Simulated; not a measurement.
# Mg2Si3: a trial structure relaxed

Aim: relax Mg2Si3 from this start, tetradymite type (R-3m, No. 166), and see where it ends.

Computed with an electronic-structure code (DFT PBE, scalar-relativistic, plane waves, PAW, unless a step's input says otherwise).

### Step 1. The system as given

It takes space group R-3m (No. 166, trigonal). Conventional cell: a = 3.660 Å, b = 3.660 Å, c = 25.448 Å, α = 90.00°, β = 90.00°, γ = 120.00°. Around Mg (site symmetry 3m) lie 6 Si at 2.57 to 2.71 Å. Around Si (site symmetry -3m) lie 6 Mg at 2.71 Å. Si (site symmetry 3m) is surrounded by 3 Mg at 2.57 Å.

Coordinates:

```
CELL_PARAMETERS angstrom
1.82995 1.05652 8.48274
-1.82995 1.05652 8.48274
0.00000 -2.11304 8.48274
ATOMIC_POSITIONS crystal
Mg 0.40000 0.40000 0.40000
Mg 0.60000 0.60000 0.60000
Si 0.00000 0.00000 0.00000
Si 0.20950 0.20950 0.20950
Si 0.79050 0.79050 0.79050
```

### Step 2. Quick check of gap, pressure and forces

input.yaml reads:

```yaml
crystal:
  lattice:
    - [1.8299496128, 1.0565219016, 8.4827447077]
    - [-1.8299496128, 1.0565219016, 8.4827447077]
    - [0.0, -2.1130438031, 8.4827447077]
  atoms:
    - { symbol: Mg, position: [0.4, 0.4, 0.4] }
    - { symbol: Mg, position: [0.6, 0.6, 0.6] }
    - { symbol: Si, position: [0.0, 0.0, 0.0] }
    - { symbol: Si, position: [0.2095, 0.2095, 0.2095] }
    - { symbol: Si, position: [0.7905, 0.7905, 0.7905] }
basis:
  ecutwfc: 420
kpoints:
  mp_grid: { grid: [6, 6, 6] }
hamiltonian:
  xc: pbe
scf:
  occupations: { method: gaussian, width: 0.1 }
  lower_state_search: "off"
output:
  forces: true
  stress: true
  eigenvalues: true
```

The run is started by

```
dft run input.yaml --threads 1 --pin off --max-ram 2560MiB --backend cpu --events-out ev --progress --plain --runs-dir out
```

The log of the run, shortened:

```text
Warning: RAYON_NUM_THREADS=1 ignored (pool sized by the plan → 1); use --threads N
[...]
Pseudopotentials: kind: paw
Pseudopotential: Mg, paw, valence charge 10, recommended cutoff 420 eV (normal), Mg.paw
Pseudopotential: Si, paw, valence charge 4, recommended cutoff 420 eV (normal), Si.paw
Functional definition: PBE
[...]
Crystal: 5 atoms, lattice volume = 98.402 Å³
Basis set: ecut = 420 eV, 1901 PW (Γ), FFT grids on a1−a3, a2−a3, a3, exchange–correlation on 50×50×120 points (8 copies of the dense FFT grid, shifted against one another)
Bands: 21, of which v1, the nominal top of the filled ones, is band 16 counted from 1 (15 counted from 0)
Symmetry: 12 space group operations
[...]
SCF converged after 7 iterations
Free energy (F): -5751.694717 eV
[...]
E sigma→0 (E₀):  -5751.688098 eV
Entropy (-TS):   -0.013238 eV (-2.648 meV/atom)
Fermi energy:    6.409521 eV
[...]
--- Forces (eV/Å), atoms counted from 1 ---
  atom   1  Mg     0.00000000    -0.00000000    -0.89584921
  atom   2  Mg     0.00000000     0.00000000     0.89584921
  atom   3  Si    -0.00000000    -0.00000000     0.00000000
  atom   4  Si    -0.00000000    -0.00000000    -2.95837435
  atom   5  Si     0.00000000     0.00000000     2.95837435
[...]
--- Stress (GPa, compression-positive) ---
        2.181617       0.000000      -0.000000
        0.000000       2.181617       0.000000
        0.000000       0.000000       3.519505
  P = ⅓ Tr σ = 2.6276 GPa (26.276 kbar)
--- Band table (eV; the first three rows and the last of 32) ---
[... band rows left out ...]
[...]
```

Run time: 3.3 s. Hardware: 1 thread of Arm Neoverse V2, shared host; peak memory 0.34 GiB.

From the probe: pressure 2.6 GPa, largest force 2.96 eV/Å, gap on this mesh none (metal). Stress or forces are large, so a loose relaxation on a coarse mesh comes first.

[end of part 1 of 3]
